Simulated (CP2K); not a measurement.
# B2Si2H6 (SMILES [SiH3]B1B[SiH2]1): IPEA1-xTB

Aim: the energy difference between two shapes of B2Si2H6 at IPEA1-xTB, from 2 runs. Input form: an ASE script.

Program for the calculation: CP2K 2026.2.

## Step 1: Starting point

The species is B2Si2H6 (10 atoms), meant as a singlet with charge 0. As SMILES, `[SiH3]B1B[SiH2]1`. The shape is that of a GFN2-xTB optimisation.

Bond lengths: Si1–B2 1.949 Å, B2–B3 1.487 Å, B2–Si4 1.961 Å, B3–Si4 2.028 Å, Si1–H5 1.479 Å, Si1–H6 1.483 Å, Si1–H7 1.485 Å, B3–H8 1.164 Å, Si4–H9 1.480 Å, Si4–H10 1.484 Å. Some angles: Si1–B2–B3 169.1°, Si1–B2–Si4 120.3°, B3–B2–Si4 70.5°, B2–B3–Si4 65.7°, B2–Si4–B3 43.7°, B2–Si1–H5 114.0°, B2–Si1–H6 114.8°, B2–Si1–H7 114.6°, B2–B3–H8 176.6°, Si4–B3–H8 117.7°.

## Step 2: Energy and forces at IPEA1-xTB

job.py

```python
import numpy as np
from ase import Atoms
from ase.calculators.cp2k import CP2K

atoms = Atoms(['Si', 'B', 'B', 'Si', 'H', 'H', 'H', 'H', 'H', 'H'],
              positions=[(-1.283460, 1.111640, -0.700280),
                         (-0.342630, -0.518110, -0.192590),
                         (0.159280, -1.892770, 0.069140),
                         (1.368010, -0.418400, 0.760860),
                         (-2.240500, 0.931090, -1.813020),
                         (-2.090220, 1.727920, 0.381170),
                         (-0.402210, 2.217510, -1.152660),
                         (0.496580, -2.994100, 0.239800),
                         (1.815410, 0.964570, 1.037190),
                         (2.519740, -1.129340, 1.370370)])
atoms.set_cell([20.8, 21.2, 19.2])
atoms.center()
cp2k_input = """
&FORCE_EVAL
  METHOD QS
  &DFT
    &QS
      METHOD XTB
      EPS_DEFAULT 1.0E-10
      &XTB
        GFN_TYPE TBLITE
        &TBLITE
          METHOD IPEA1
        &END TBLITE
        CHECK_ATOMIC_CHARGES F
      &END XTB
    &END QS
    &POISSON
      PERIODIC NONE
      POISSON_SOLVER ANALYTIC
    &END POISSON
    &SCF
      SCF_GUESS ATOMIC
      EPS_SCF 1.0E-07
      MAX_SCF 150
      ADDED_MOS 8
      &DIAGONALIZATION
        ALGORITHM STANDARD
      &END DIAGONALIZATION
      &MIXING
        METHOD DIRECT_P_MIXING
        ALPHA 0.4
      &END MIXING
      &SMEAR ON
        METHOD FERMI_DIRAC
        ELECTRONIC_TEMPERATURE [K] 300
      &END SMEAR
    &END SCF
    &PRINT
      &MOMENTS
        PERIODIC F
        REFERENCE COM
        MAX_MOMENT 1
      &END MOMENTS
      &MO ON
        ENERGIES T
        OCCUPATION_NUMBERS T
        NDIGITS 6
        &EACH
          QS_SCF 0
        &END EACH
        ADD_LAST NUMERIC
      &END MO
      &HIRSHFELD OFF
      &END HIRSHFELD
    &END PRINT
  &END DFT
  &SUBSYS
  &END SUBSYS
&END FORCE_EVAL
"""
calculator = CP2K(command="cp2k.psmp -s", label="job", inp=cp2k_input, basis_set=None, basis_set_file=None, potential_file=None, pseudo_potential=None, xc=None, cutoff=None, max_scf=None, charge=None, uks=False,
            force_eval_method=None, print_level="LOW", poisson_solver=None, stress_tensor=False)
atoms.calc = calculator
print("E / eV:", round(atoms.get_potential_energy(), 6))
forces = atoms.get_forces()
print(np.array2string(forces, precision=5, suppress_small=True))
print("largest force / (eV/A): %.4f" % np.linalg.norm(forces, axis=1).max())
```

Run with:

```sh
$ OMP_NUM_THREADS=1 python job.py
```

The log of the run:

```text
E / eV: -277.698797
[[-0.7029   1.66068 -0.35741]
 [-1.69887  2.17933 -0.91851]
 [ 0.44281 -2.97534  0.21181]
 [ 2.27169  1.23025  1.26392]
 [ 0.54135 -0.01926  0.59596]
 [ 0.4635  -0.38798 -0.58886]
 [-0.49318 -0.62031  0.25639]
 [ 0.18385 -0.63186  0.09249]
 [-0.2208  -0.88583 -0.14757]
 [-0.78745  0.45032 -0.40821]]
largest force / (eV/A): 3.0156
```

job.out:

```text
CP2K| version string:                                       CP2K version 2026.2
 CP2K| Input file name                                                   job.inp

 GLOBAL| Basis set file name                                           BASIS_SET
 GLOBAL| Potential file name                                           POTENTIAL
 GLOBAL| Coordinate file name                                      __STD_INPUT__
 GLOBAL| Method name                                                        CP2K
 GLOBAL| Project name                                                        job
 GLOBAL| Run type                                                   ENERGY_FORCE
 GLOBAL| FFT library                                                       FFTW3
 GLOBAL| Diagonalization library                                       ScaLAPACK
 GLOBAL| Global print level                                                  LOW
 GLOBAL| Total number of message passing processes                             1
 GLOBAL| Number of threads for this process                                    1
 GLOBAL| CPU model name                                                  UNKNOWN

 GENERATE|  Preliminary Number of Bonds generated:                             0
 GENERATE|  Achieved consistency in connectivity generation.

 *** WARNING in qs_kind_types.F:2330 :: Information provided in the input ***
[... 5 lines left out ...]
 *** WARNING in qs_kind_types.F:2330 :: Information provided in the input ***
[... 78 lines left out ...]
  *** SCF run converged in    16 steps ***
[... 2 lines left out ...]
  Repulsive potential energy:                                   0.18734289544803
[... 1 line left out ...]
  Self-consistent dispersion energy:                            0.00000000000000
[... 2 lines left out ...]
  Electronic entropic energy:                                  -0.00000000000000
[... 2 lines left out ...]
  Total energy:                                               -10.20524346056858
[... 2 lines left out ...]
 TB_DIPOLE| Dipole type                                             non-periodic
[... 1 line left out ...]
 TB_DIPOLE| Moment [a.u.]           0.95454978       0.05076360       0.52985938
[... 1 line left out ...]
 TB_DIPOLE| Derivative [a.u.]       0.00000000       0.00000000       0.00000000
[... 39 lines left out ...]
 -------------------------------------------------------------------------------
```

Run time: 0.76 s. Hardware: 1 thread of Arm Neoverse V2, shared host.

## Step 3: The distorted shape, same level

run.py

```python
import numpy as np
from ase import Atoms
from ase.calculators.cp2k import CP2K

atoms = Atoms(['Si', 'B', 'B', 'Si', 'H', 'H', 'H', 'H', 'H', 'H'],
              positions=[(-1.280830, 1.123944, -0.739702),
                         (-0.363261, -0.512347, -0.209178),
                         (0.188932, -1.879743, 0.085745),
                         (1.322057, -0.375837, 0.729015),
                         (-2.237730, 0.939450, -1.800545),
                         (-2.082991, 1.704072, 0.381264),
                         (-0.395127, 2.191971, -1.157145),
                         (0.464784, -3.003306, 0.239769),
                         (1.817111, 0.972992, 1.044809),
                         (2.493481, -1.112338, 1.357508)])
atoms.set_cell([20.7, 21.2, 19.2])
atoms.center()
template = """
&FORCE_EVAL
   METHOD Quickstep
   &DFT
      &QS
         METHOD XTB
         EPS_DEFAULT 1.0E-10
         &XTB
            GFN_TYPE TBLITE
            &TBLITE
               METHOD IPEA1
            &END TBLITE
            CHECK_ATOMIC_CHARGES F
         &END XTB
      &END QS
      &POISSON
         PERIODIC NONE
         POISSON_SOLVER ANALYTIC
      &END POISSON
      &SCF
         SCF_GUESS ATOMIC
         EPS_SCF 1.0E-07
         MAX_SCF 150
         ADDED_MOS 8
         &DIAGONALIZATION
            ALGORITHM STANDARD
         &END DIAGONALIZATION
         &MIXING
            METHOD DIRECT_P_MIXING
            ALPHA 0.4
         &END MIXING
         &SMEAR ON
            METHOD FERMI_DIRAC
            ELECTRONIC_TEMPERATURE [K] 300
         &END SMEAR
      &END SCF
      &PRINT
         &MOMENTS
            PERIODIC F
            REFERENCE COM
            MAX_MOMENT 1
         &END MOMENTS
         &MO ON
            ENERGIES T
            OCCUPATION_NUMBERS T
            NDIGITS 6
            &EACH
               QS_SCF 0
            &END EACH
            ADD_LAST NUMERIC
         &END MO
         &HIRSHFELD OFF
         &END HIRSHFELD
      &END PRINT
   &END DFT
   &SUBSYS
   &END SUBSYS
&END FORCE_EVAL
"""
cp2k = CP2K(command="cp2k.psmp -s", label="calc", inp=template, basis_set=None, basis_set_file=None, potential_file=None, pseudo_potential=None, xc=None, cutoff=None, max_scf=None, charge=None, uks=False,
            force_eval_method=None, print_level="LOW", poisson_solver=None, stress_tensor=False)
atoms.calc = cp2k
print("E / eV:", round(atoms.get_potential_energy(), 6))
forces = atoms.get_forces()
print(np.array2string(forces, precision=5, suppress_small=True))
print("largest force / (eV/A): %.4f" % np.linalg.norm(forces, axis=1).max())
```

Run with:

```sh
$ OMP_NUM_THREADS=1 python run.py
```

The log of the run:

```text
E / eV: -277.657188
[[-0.71964  1.21175  0.68269]
 [-1.792    1.26822 -1.03305]
 [-0.28662 -2.66225 -0.18609]
 [ 3.48234  1.15526  1.96759]
 [ 0.06622 -0.07845 -0.02786]
 [ 0.55258 -0.35399 -0.76378]
 [-0.1473  -0.07729  0.01898]
 [ 0.27059 -0.45656  0.15076]
 [-0.28336 -0.70514 -0.20054]
 [-1.14282  0.69844 -0.6087 ]]
largest force / (eV/A): 4.1633
```

calc.out:

```text
CP2K| version string:                                       CP2K version 2026.2
 CP2K| Input file name                                                  calc.inp

 GLOBAL| Basis set file name                                           BASIS_SET
 GLOBAL| Potential file name                                           POTENTIAL
 GLOBAL| Coordinate file name                                      __STD_INPUT__
 GLOBAL| Method name                                                        CP2K
 GLOBAL| Project name                                                       calc
 GLOBAL| Run type                                                   ENERGY_FORCE
 GLOBAL| FFT library                                                       FFTW3
 GLOBAL| Diagonalization library                                       ScaLAPACK
 GLOBAL| Global print level                                                  LOW
 GLOBAL| Total number of message passing processes                             1
 GLOBAL| Number of threads for this process                                    1
 GLOBAL| CPU model name                                                  UNKNOWN

 GENERATE|  Preliminary Number of Bonds generated:                             0
 GENERATE|  Achieved consistency in connectivity generation.

 *** WARNING in qs_kind_types.F:2330 :: Information provided in the input ***
[... 5 lines left out ...]
 *** WARNING in qs_kind_types.F:2330 :: Information provided in the input ***
[... 76 lines left out ...]
  *** SCF run converged in    14 steps ***
[... 2 lines left out ...]
  Repulsive potential energy:                                   0.19098295001976
[... 1 line left out ...]
  Self-consistent dispersion energy:                            0.00000000000000
[... 2 lines left out ...]
  Electronic entropic energy:                                  -0.00000000000000
[... 2 lines left out ...]
  Total energy:                                               -10.20371433721847
[... 2 lines left out ...]
 TB_DIPOLE| Dipole type                                             non-periodic
[... 1 line left out ...]
 TB_DIPOLE| Moment [a.u.]           0.84743139       0.12192172       0.44328545
[... 1 line left out ...]
 TB_DIPOLE| Derivative [a.u.]       0.00000000       0.00000000       0.00000000
[... 39 lines left out ...]
 -------------------------------------------------------------------------------
```

It took 0.74 s on 1 thread of Arm Neoverse V2, shared host.

## Step 4: Results

Level: IPEA1-xTB.

```
                                                  quantity         value
                                 first shape: total energy  -10.20524 Eh
    first shape: dipole moment (from atomic charges alone)        2.78 D
                                  first shape: HOMO energy     -12.06 eV
                                  first shape: LUMO energy      -8.57 eV
                                first shape: HOMO–LUMO gap       3.49 eV
                             distorted shape: total energy  -10.20371 Eh
distorted shape: dipole moment (from atomic charges alone)        2.45 D
                              distorted shape: HOMO energy     -12.08 eV
                              distorted shape: LUMO energy      -8.70 eV
                            distorted shape: HOMO–LUMO gap       3.38 eV
                    energy change with the atoms displaced      0.042 eV
```

What this shows: With the atoms displaced the energy rises by 0.04 eV (4.0 kJ/mol). The first shape isn't relaxed at this level, so the change isn't measured from a minimum. The dipole (first shape) comes from point charges on the atoms alone, without atomic dipoles, so it is partial. The dipole (distorted shape) comes from point charges on the atoms alone, without atomic dipoles, so it is partial.
